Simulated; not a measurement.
# H6C70 slab: single point

The task, for H6C70 slab: 8 runs in a chain (single point).

Program: an electronic-structure code. Level of theory: DFT PBE, scalar-relativistic, plane waves, PAW. These are calculated values, not measurements.

### Step 1. The structure to begin with

It takes space group P3m1 (No. 156, trigonal). Conventional cell: a = 9.840 Å, b = 9.840 Å, c = 21.350 Å, α = 90.00°, β = 90.00°, γ = 120.00°. C (site symmetry 1) is surrounded by 3 C at 1.42 Å. C (site symmetry m) has 3 C at 1.42 Å as nearest neighbours. C (site symmetry 3m) has 3 C at 1.42 Å as nearest neighbours. Only part of the 24 independent sites is listed.

Structure file:

```
C H
1.0
     9.84000    0.00000    0.00000
    -4.92000    8.52169    0.00000
     0.00000    0.00000   21.35000
C H
70 6
Cartesian
  0.0000 0.0000 12.3500
  0.0000 1.4203 12.3500
  0.0000 0.0000 9.0000
  1.2300 0.7101 9.0000
  -1.2300 2.1304 12.3500
  -1.2300 3.5507 12.3500
  -1.2300 2.1304 9.0000
  0.0000 2.8406 9.0000
  -2.4600 4.2608 12.3500
  -2.4600 5.6811 12.3500
  -2.4600 4.2608 9.0000
  -1.2300 4.9710 9.0000
  -3.6900 6.3913 12.3500
  -3.6900 7.8115 12.3500
  -3.6900 6.3913 9.0000
  -2.4600 7.1014 9.0000
  2.4600 0.0000 12.3500
  2.4600 1.4203 12.3500
  2.4600 0.0000 9.0000
  3.6900 0.7101 9.0000
  1.2300 2.1304 12.3500
  1.2300 3.5507 12.3500
  1.2300 2.1304 9.0000
  2.4600 2.8406 9.0000
  0.0000 4.2608 12.3500
  0.0000 5.6811 12.3500
  0.0000 4.2608 9.0000
  1.2300 4.9710 9.0000
  -1.2300 6.3913 12.3500
  -1.2300 7.8115 12.3500
  -1.2300 6.3913 9.0000
  0.0000 7.1014 9.0000
  4.9200 0.0000 12.3500
  4.9200 1.4203 12.3500
  4.9200 0.0000 9.0000
  6.1500 0.7101 9.0000
  3.6900 2.1304 12.3500
  3.6900 3.5507 12.3500
  3.6900 2.1304 9.0000
  4.9200 2.8406 9.0000
  2.4600 4.2608 12.3500
  2.4600 5.6811 12.3500
  2.4600 4.2608 9.0000
  3.6900 4.9710 9.0000
  1.2300 6.3913 12.3500
  1.2300 7.8115 12.3500
  1.2300 6.3913 9.0000
  2.4600 7.1014 9.0000
  7.3800 0.0000 12.3500
  7.3800 1.4203 12.3500
  7.3800 0.0000 9.0000
  8.6100 0.7101 9.0000
  6.1500 2.1304 12.3500
  6.1500 3.5507 12.3500
  6.1500 2.1304 9.0000
  7.3800 2.8406 9.0000
  4.9200 4.2608 12.3500
  4.9200 5.6811 12.3500
  4.9200 4.2608 9.0000
  6.1500 4.9710 9.0000
  3.6900 6.3913 12.3500
  3.6900 7.8115 12.3500
  3.6900 6.3913 9.0000
  4.9200 7.1014 9.0000
  4.9198 7.1010 15.2500
  3.6900 7.8110 15.2500
  2.4602 7.1010 15.2500
  2.4602 5.6810 15.2500
  3.6900 4.9710 15.2500
  4.9198 5.6810 15.2500
  5.8637 7.6460 15.2500
  3.6900 8.9010 15.2500
  1.5163 7.6460 15.2500
  1.5163 5.1360 15.2500
  3.6900 3.8810 15.2500
  5.8637 5.1360 15.2500
```

### Step 2. Single point: H6C70 slab, no spin

A dipole layer in the vacuum cancels the field that periodic copies would set up if the slab's two faces differ.

Contents of input.yaml:

```yaml
crystal:
  lattice:
    - [9.84, 0.0, 0.0]
    - [-4.92, 8.5216899732, 0.0]
    - [0.0, 0.0, 21.35]
  atoms:
    - { symbol: C, position: [0.0, 0.0, 0.5784543326] }
    - { symbol: C, position: [0.0833333333, 0.1666666667, 0.5784543326] }
    - { symbol: C, position: [0.0, 0.0, 0.4215456674] }
    - { symbol: C, position: [0.1666666667, 0.0833333333, 0.4215456674] }
    - { symbol: C, position: [0.0, 0.25, 0.5784543326] }
    - { symbol: C, position: [0.0833333333, 0.4166666667, 0.5784543326] }
    - { symbol: C, position: [0.0, 0.25, 0.4215456674] }
    - { symbol: C, position: [0.1666666667, 0.3333333333, 0.4215456674] }
    - { symbol: C, position: [0.0, 0.5, 0.5784543326] }
    - { symbol: C, position: [0.0833333333, 0.6666666667, 0.5784543326] }
    - { symbol: C, position: [0.0, 0.5, 0.4215456674] }
    - { symbol: C, position: [0.1666666667, 0.5833333333, 0.4215456674] }
    - { symbol: C, position: [0.0, 0.75, 0.5784543326] }
    - { symbol: C, position: [0.0833333333, 0.9166666667, 0.5784543326] }
    - { symbol: C, position: [0.0, 0.75, 0.4215456674] }
    - { symbol: C, position: [0.1666666667, 0.8333333333, 0.4215456674] }
    - { symbol: C, position: [0.25, 0.0, 0.5784543326] }
    - { symbol: C, position: [0.3333333333, 0.1666666667, 0.5784543326] }
    - { symbol: C, position: [0.25, 0.0, 0.4215456674] }
    - { symbol: C, position: [0.4166666667, 0.0833333333, 0.4215456674] }
    - { symbol: C, position: [0.25, 0.25, 0.5784543326] }
    - { symbol: C, position: [0.3333333333, 0.4166666667, 0.5784543326] }
    - { symbol: C, position: [0.25, 0.25, 0.4215456674] }
    - { symbol: C, position: [0.4166666667, 0.3333333333, 0.4215456674] }
    - { symbol: C, position: [0.25, 0.5, 0.5784543326] }
    - { symbol: C, position: [0.3333333333, 0.6666666667, 0.5784543326] }
    - { symbol: C, position: [0.25, 0.5, 0.4215456674] }
    - { symbol: C, position: [0.4166666667, 0.5833333333, 0.4215456674] }
    - { symbol: C, position: [0.25, 0.75, 0.5784543326] }
    - { symbol: C, position: [0.3333333333, 0.9166666667, 0.5784543326] }
    - { symbol: C, position: [0.25, 0.75, 0.4215456674] }
    - { symbol: C, position: [0.4166666667, 0.8333333333, 0.4215456674] }
    - { symbol: C, position: [0.5, 0.0, 0.5784543326] }
    - { symbol: C, position: [0.5833333333, 0.1666666667, 0.5784543326] }
    - { symbol: C, position: [0.5, 0.0, 0.4215456674] }
    - { symbol: C, position: [0.6666666667, 0.0833333333, 0.4215456674] }
    - { symbol: C, position: [0.5, 0.25, 0.5784543326] }
    - { symbol: C, position: [0.5833333333, 0.4166666667, 0.5784543326] }
    - { symbol: C, position: [0.5, 0.25, 0.4215456674] }
    - { symbol: C, position: [0.6666666667, 0.3333333333, 0.4215456674] }
    - { symbol: C, position: [0.5, 0.5, 0.5784543326] }
    - { symbol: C, position: [0.5833333333, 0.6666666667, 0.5784543326] }
    - { symbol: C, position: [0.5, 0.5, 0.4215456674] }
    - { symbol: C, position: [0.6666666667, 0.5833333333, 0.4215456674] }
    - { symbol: C, position: [0.5, 0.75, 0.5784543326] }
    - { symbol: C, position: [0.5833333333, 0.9166666667, 0.5784543326] }
    - { symbol: C, position: [0.5, 0.75, 0.4215456674] }
    - { symbol: C, position: [0.6666666667, 0.8333333333, 0.4215456674] }
    - { symbol: C, position: [0.75, 0.0, 0.5784543326] }
    - { symbol: C, position: [0.8333333333, 0.1666666667, 0.5784543326] }
    - { symbol: C, position: [0.75, 0.0, 0.4215456674] }
    - { symbol: C, position: [0.9166666667, 0.0833333333, 0.4215456674] }
    - { symbol: C, position: [0.75, 0.25, 0.5784543326] }
    - { symbol: C, position: [0.8333333333, 0.4166666667, 0.5784543326] }
    - { symbol: C, position: [0.75, 0.25, 0.4215456674] }
    - { symbol: C, position: [0.9166666667, 0.3333333333, 0.4215456674] }
    - { symbol: C, position: [0.75, 0.5, 0.5784543326] }
    - { symbol: C, position: [0.8333333333, 0.6666666667, 0.5784543326] }
    - { symbol: C, position: [0.75, 0.5, 0.4215456674] }
    - { symbol: C, position: [0.9166666667, 0.5833333333, 0.4215456674] }
    - { symbol: C, position: [0.75, 0.75, 0.5784543326] }
    - { symbol: C, position: [0.8333333333, 0.9166666667, 0.5784543326] }
    - { symbol: C, position: [0.75, 0.75, 0.4215456674] }
    - { symbol: C, position: [0.9166666667, 0.8333333333, 0.4215456674] }
    - { symbol: C, position: [0.9166170881, 0.8332837548, 0.7142857143] }
    - { symbol: C, position: [0.8333002809, 0.9166005619, 0.7142857143] }
    - { symbol: C, position: [0.6666666667, 0.8332837548, 0.7142857143] }
    - { symbol: C, position: [0.5833498595, 0.6666501405, 0.7142857143] }
    - { symbol: C, position: [0.6666666667, 0.5833333333, 0.7142857143] }
    - { symbol: C, position: [0.8333002809, 0.6666501405, 0.7142857143] }
    - { symbol: H, position: [1.0445259892, 0.8972382053, 0.7142857143] }
    - { symbol: H, position: [0.8972547315, 1.044509463, 0.7142857143] }
    - { symbol: H, position: [0.6027122161, 0.8972382053, 0.7142857143] }
    - { symbol: H, position: [0.4554409584, 0.6026956899, 0.7142857143] }
    - { symbol: H, position: [0.6027122161, 0.4554244322, 0.7142857143] }
    - { symbol: H, position: [0.8972547315, 0.6026956899, 0.7142857143] }
scf:
  occupations: { method: gaussian, width: 0.05 }
output:
  forces: true
hamiltonian:
  xc: pbe
kpoints:
  mp_grid: { grid: [3, 3, 1] }
efield:
  axis: 3
  dipole_correction: true
```

On the command line:

```
$ dft run input.yaml --threads 8 --pin off --max-ram 14336MiB --backend cpu --events-out ev --progress --plain --runs-dir out
```

Output (excerpt; [...] marks lines left out):

```text
Warning: RAYON_NUM_THREADS=8 ignored (pool sized by the plan → 8); use --threads N
[...]
Pseudopotentials: kind: paw
Pseudopotential: C, paw, valence charge 4, recommended cutoff 420 eV (normal), C.paw
Pseudopotential: H, paw, valence charge 1, recommended cutoff 420 eV (normal), H.paw
Functional definition: PBE
[...]
Crystal: 76 atoms, lattice volume = 1790.271 Å³
Basis set: ecut = 420 eV, 35123 PW (Γ), exchange–correlation on 144×144×288 points (8 copies of the dense FFT grid, shifted against one another)
Bands: 219, of which v1, the nominal top of the filled ones, is band 143 counted from 1 (142 counted from 0)
Symmetry: 2 space group operations
Space group: Cm (ITA 8), of the structure as read, at distance tolerance 1.2e-4 Å
k-points: 4 of 9 (time reversal used)
[...]
SCF iter   1: F=—  HF=-17660.303908 eV  |F-HF|=—  |Δ(HF+E_count)|=         —  Δρ=2.25e-3  dr2=2.31e-1  ethr=1.77e-3  p=0.041 e·Å  D=4.19e-3 V/Å  ΔV_dip=-0.09 eV  dr2_dipole=5.17e-2  V_vac-E_F(+/−)=4.50/4.58 eV  ⟨swp⟩=9.5  Hψ=4956  notcnv=0  defer=209
[...]
SCF iter  10: F=-17660.308058 eV  HF=-17660.308058 eV  |F-HF|=3.78e-7  |Δ(HF+E_count)|=   6.19e-7  Δρ=1.78e-6  dr2=8.75e-8  ethr=3.50e-11  p=-0.061 e·Å  D=-6.16e-3 V/Å  ΔV_dip=0.13 eV  dr2_dipole=2.62e-9  V_vac-E_F(+/−)=4.39/4.26 eV  ⟨swp⟩=3.0  Hψ=2789  notcnv=0
[...]
SCF converged after 10 iterations
Free energy (F): -17660.308058 eV
[...]
E sigma→0 (E₀):  -17660.301804 eV
Entropy (-TS):   -0.012509 eV (-0.165 meV/atom)
Fermi energy:    -0.348786 eV
Dipole field:    D = -0.006140 V/Å  (p = -0.060743 e·Å, saw-weighted, corrected)
Work function:   Φ+ = 4.3935 eV   Φ− = 4.2625 eV
Levels:          The Fermi level and band energies are counted from a zero that moves with the ramp; work functions are not
[...]
--- Forces (eV/Å), atoms counted from 1 ---
  atom   1  C     -0.00090818     0.00190650    -0.11630058
  atom   2  C      0.00556817    -0.03572546     0.06233773
  atom   3  C     -0.00083161    -0.00193767    -0.04236722
  atom   4  C     -0.00149096    -0.00081397    -0.06799883
  atom   5  C      0.00000000     0.01296747     0.05463335
  atom   6  C      0.00000000     0.00000807     0.06892292
  atom   7  C      0.00000000    -0.00137799    -0.04075826
  atom   8  C     -0.00010689     0.00005910    -0.06757454
[...]
```

Run time: 12 s. Hardware: 8 threads of Intel Xeon 6975P-C (Granite Rapids), shared host; peak memory 6.1 GiB.

### Step 3. Single point

input.yaml, as its differences from that of step 2:

```diff
@@ -70,14 +70,14 @@
     - { symbol: C, position: [0.9166666667, 0.8333333333, 0.4215456674] }
-    - { symbol: C, position: [0.9166170881, 0.8332837548, 0.7142857143] }
-    - { symbol: C, position: [0.8333002809, 0.9166005619, 0.7142857143] }
-    - { symbol: C, position: [0.6666666667, 0.8332837548, 0.7142857143] }
-    - { symbol: C, position: [0.5833498595, 0.6666501405, 0.7142857143] }
-    - { symbol: C, position: [0.6666666667, 0.5833333333, 0.7142857143] }
-    - { symbol: C, position: [0.8333002809, 0.6666501405, 0.7142857143] }
-    - { symbol: H, position: [1.0445259892, 0.8972382053, 0.7142857143] }
-    - { symbol: H, position: [0.8972547315, 1.044509463, 0.7142857143] }
-    - { symbol: H, position: [0.6027122161, 0.8972382053, 0.7142857143] }
-    - { symbol: H, position: [0.4554409584, 0.6026956899, 0.7142857143] }
-    - { symbol: H, position: [0.6027122161, 0.4554244322, 0.7142857143] }
-    - { symbol: H, position: [0.8972547315, 0.6026956899, 0.7142857143] }
+    - { symbol: C, position: [0.9166170881, 0.8332837548, 0.7236533958] }
+    - { symbol: C, position: [0.8333002809, 0.9166005619, 0.7236533958] }
+    - { symbol: C, position: [0.6666666667, 0.8332837548, 0.7236533958] }
+    - { symbol: C, position: [0.5833498595, 0.6666501405, 0.7236533958] }
+    - { symbol: C, position: [0.6666666667, 0.5833333333, 0.7236533958] }
+    - { symbol: C, position: [0.8333002809, 0.6666501405, 0.7236533958] }
+    - { symbol: H, position: [1.0445259892, 0.8972382053, 0.7236533958] }
+    - { symbol: H, position: [0.8972547315, 1.044509463, 0.7236533958] }
+    - { symbol: H, position: [0.6027122161, 0.8972382053, 0.7236533958] }
+    - { symbol: H, position: [0.4554409584, 0.6026956899, 0.7236533958] }
+    - { symbol: H, position: [0.6027122161, 0.4554244322, 0.7236533958] }
+    - { symbol: H, position: [0.8972547315, 0.6026956899, 0.7236533958] }
 scf:
```

On the command line:

```
$ dft run input.yaml --threads 8 --pin off --max-ram 14336MiB --backend cpu --events-out ev --progress --plain --runs-dir out
```

Output (excerpt; [...] marks lines left out):

```text
[...]
SCF converged after 9 iterations
Free energy (F): -17660.625545 eV
[...]
E sigma→0 (E₀):  -17660.619282 eV
Entropy (-TS):   -0.012527 eV (-0.165 meV/atom)
Fermi energy:    -0.330660 eV
Dipole field:    D = -0.004108 V/Å  (p = -0.040643 e·Å, saw-weighted, corrected)
Work function:   Φ+ = 4.3494 eV   Φ− = 4.2617 eV
Levels:          The Fermi level and band energies are counted from a zero that moves with the ramp; work functions are not
[...]
--- Forces (eV/Å), atoms counted from 1 ---
  atom   1  C     -0.01237506    -0.01025001    -0.04424180
  atom   2  C      0.00408240    -0.02591074     0.06576611
  atom   3  C     -0.00058762    -0.00145550    -0.04196515
  atom   4  C     -0.00103645    -0.00058879    -0.06783932
  atom   5  C      0.00000000     0.00687614     0.05111696
  atom   6  C      0.00000000     0.00000530     0.06825377
  atom   7  C      0.00000000    -0.00105245    -0.04091495
  atom   8  C     -0.00006222     0.00003345    -0.06752247
[...]
```

Run time: 11 s. Hardware: 8 threads of Intel Xeon 6975P-C (Granite Rapids), shared host; peak memory 6.1 GiB.

### Step 4. Single point

input.yaml, as its differences from that of step 3:

```diff
@@ -70,14 +70,14 @@
     - { symbol: C, position: [0.9166666667, 0.8333333333, 0.4215456674] }
-    - { symbol: C, position: [0.9166170881, 0.8332837548, 0.7236533958] }
-    - { symbol: C, position: [0.8333002809, 0.9166005619, 0.7236533958] }
-    - { symbol: C, position: [0.6666666667, 0.8332837548, 0.7236533958] }
-    - { symbol: C, position: [0.5833498595, 0.6666501405, 0.7236533958] }
-    - { symbol: C, position: [0.6666666667, 0.5833333333, 0.7236533958] }
-    - { symbol: C, position: [0.8333002809, 0.6666501405, 0.7236533958] }
-    - { symbol: H, position: [1.0445259892, 0.8972382053, 0.7236533958] }
-    - { symbol: H, position: [0.8972547315, 1.044509463, 0.7236533958] }
-    - { symbol: H, position: [0.6027122161, 0.8972382053, 0.7236533958] }
-    - { symbol: H, position: [0.4554409584, 0.6026956899, 0.7236533958] }
-    - { symbol: H, position: [0.6027122161, 0.4554244322, 0.7236533958] }
-    - { symbol: H, position: [0.8972547315, 0.6026956899, 0.7236533958] }
+    - { symbol: C, position: [0.9166170881, 0.8332837548, 0.7330210773] }
+    - { symbol: C, position: [0.8333002809, 0.9166005619, 0.7330210773] }
+    - { symbol: C, position: [0.6666666667, 0.8332837548, 0.7330210773] }
+    - { symbol: C, position: [0.5833498595, 0.6666501405, 0.7330210773] }
+    - { symbol: C, position: [0.6666666667, 0.5833333333, 0.7330210773] }
+    - { symbol: C, position: [0.8333002809, 0.6666501405, 0.7330210773] }
+    - { symbol: H, position: [1.0445259892, 0.8972382053, 0.7330210773] }
+    - { symbol: H, position: [0.8972547315, 1.044509463, 0.7330210773] }
+    - { symbol: H, position: [0.6027122161, 0.8972382053, 0.7330210773] }
+    - { symbol: H, position: [0.4554409584, 0.6026956899, 0.7330210773] }
+    - { symbol: H, position: [0.6027122161, 0.4554244322, 0.7330210773] }
+    - { symbol: H, position: [0.8972547315, 0.6026956899, 0.7330210773] }
 scf:
```

On the command line:

```
$ dft run input.yaml --threads 8 --pin off --max-ram 14336MiB --backend cpu --events-out ev --progress --plain --runs-dir out
```

Output (excerpt; [...] marks lines left out):

```text
Warning: RAYON_NUM_THREADS=8 ignored (pool sized by the plan → 8); use --threads N
[...]
[... 4 set-up lines as earlier in the session ...]
[...]
Crystal: 76 atoms, lattice volume = 1790.271 Å³
Basis set: ecut = 420 eV, 35123 PW (Γ), exchange–correlation on 144×144×288 points (8 copies of the dense FFT grid, shifted against one another)
Bands: 219, of which v1, the nominal top of the filled ones, is band 143 counted from 1 (142 counted from 0)
[... 2 set-up lines as earlier in the session ...]
k-points: 4 of 9 (time reversal used)
[...]
SCF converged after 10 iterations
Free energy (F): -17660.790746 eV
[...]
E sigma→0 (E₀):  -17660.784479 eV
Entropy (-TS):   -0.012534 eV (-0.165 meV/atom)
Fermi energy:    -0.316418 eV
Dipole field:    D = -0.002519 V/Å  (p = -0.024917 e·Å, saw-weighted, corrected)
Work function:   Φ+ = 4.3149 eV   Φ− = 4.2611 eV
Levels:          The Fermi level and band energies are counted from a zero that moves with the ramp; work functions are not
[...]
--- Forces (eV/Å), atoms counted from 1 ---
  atom   1  C     -0.01520732    -0.01356949    -0.00456631
  atom   2  C      0.00294044    -0.01966368     0.06746870
  atom   3  C     -0.00041544    -0.00111258    -0.04168455
  atom   4  C     -0.00070831    -0.00042338    -0.06776393
  atom   5  C      0.00000000     0.00333477     0.04845601
  atom   6  C      0.00000000     0.00000385     0.06796964
  atom   7  C      0.00000000    -0.00082096    -0.04100834
  atom   8  C     -0.00002288     0.00001100    -0.06751811
[...]
```

Run time: 10 s. Hardware: 8 threads of Intel Xeon 6975P-C (Granite Rapids), shared host; peak memory 6.1 GiB.

### Step 5. Single point

input.yaml, as its differences from that of step 4:

```diff
@@ -70,14 +70,14 @@
     - { symbol: C, position: [0.9166666667, 0.8333333333, 0.4215456674] }
-    - { symbol: C, position: [0.9166170881, 0.8332837548, 0.7330210773] }
-    - { symbol: C, position: [0.8333002809, 0.9166005619, 0.7330210773] }
-    - { symbol: C, position: [0.6666666667, 0.8332837548, 0.7330210773] }
-    - { symbol: C, position: [0.5833498595, 0.6666501405, 0.7330210773] }
-    - { symbol: C, position: [0.6666666667, 0.5833333333, 0.7330210773] }
-    - { symbol: C, position: [0.8333002809, 0.6666501405, 0.7330210773] }
-    - { symbol: H, position: [1.0445259892, 0.8972382053, 0.7330210773] }
-    - { symbol: H, position: [0.8972547315, 1.044509463, 0.7330210773] }
-    - { symbol: H, position: [0.6027122161, 0.8972382053, 0.7330210773] }
-    - { symbol: H, position: [0.4554409584, 0.6026956899, 0.7330210773] }
-    - { symbol: H, position: [0.6027122161, 0.4554244322, 0.7330210773] }
-    - { symbol: H, position: [0.8972547315, 0.6026956899, 0.7330210773] }
+    - { symbol: C, position: [0.9166170881, 0.8332837548, 0.7423887588] }
+    - { symbol: C, position: [0.8333002809, 0.9166005619, 0.7423887588] }
+    - { symbol: C, position: [0.6666666667, 0.8332837548, 0.7423887588] }
+    - { symbol: C, position: [0.5833498595, 0.6666501405, 0.7423887588] }
+    - { symbol: C, position: [0.6666666667, 0.5833333333, 0.7423887588] }
+    - { symbol: C, position: [0.8333002809, 0.6666501405, 0.7423887588] }
+    - { symbol: H, position: [1.0445259892, 0.8972382053, 0.7423887588] }
+    - { symbol: H, position: [0.8972547315, 1.044509463, 0.7423887588] }
+    - { symbol: H, position: [0.6027122161, 0.8972382053, 0.7423887588] }
+    - { symbol: H, position: [0.4554409584, 0.6026956899, 0.7423887588] }
+    - { symbol: H, position: [0.6027122161, 0.4554244322, 0.7423887588] }
+    - { symbol: H, position: [0.8972547315, 0.6026956899, 0.7423887588] }
 scf:
```

On the command line:

```
$ dft run input.yaml --threads 8 --pin off --max-ram 14336MiB --backend cpu --events-out ev --progress --plain --runs-dir out
```

Output (excerpt; [...] marks lines left out):

```text
Warning: RAYON_NUM_THREADS=8 ignored (pool sized by the plan → 8); use --threads N
[...]
[... 4 set-up lines as earlier in the session ...]
[...]
Crystal: 76 atoms, lattice volume = 1790.271 Å³
Basis set: ecut = 420 eV, 35123 PW (Γ), exchange–correlation on 144×144×288 points (8 copies of the dense FFT grid, shifted against one another)
Bands: 219, of which v1, the nominal top of the filled ones, is band 143 counted from 1 (142 counted from 0)
[... 2 set-up lines as earlier in the session ...]
k-points: 4 of 9 (time reversal used)
[...]
SCF converged after 10 iterations
Free energy (F): -17660.874012 eV
[...]
E sigma→0 (E₀):  -17660.867744 eV
Entropy (-TS):   -0.012536 eV (-0.165 meV/atom)
Fermi energy:    -0.306210 eV
Dipole field:    D = -0.001377 V/Å  (p = -0.013622 e·Å, saw-weighted, corrected)
Work function:   Φ+ = 4.2901 eV   Φ− = 4.2608 eV
Levels:          The Fermi level and band energies are counted from a zero that moves with the ramp; work functions are not
[...]
--- Forces (eV/Å), atoms counted from 1 ---
  atom   1  C     -0.01459077    -0.01332282     0.01721640
  atom   2  C      0.00212844    -0.01546744     0.06825634
  atom   3  C     -0.00029588    -0.00086087    -0.04148460
  atom   4  C     -0.00049359    -0.00031342    -0.06773193
  atom   5  C      0.00000000     0.00132680     0.04647207
  atom   6  C      0.00000000     0.00000346     0.06784061
  atom   7  C      0.00000000    -0.00064225    -0.04106464
  atom   8  C     -0.00000129    -0.00000136    -0.06753464
[...]
```

Run time: 11 s. Hardware: 8 threads of Intel Xeon 6975P-C (Granite Rapids), shared host; peak memory 6.1 GiB.

[end of part 1 of 2]
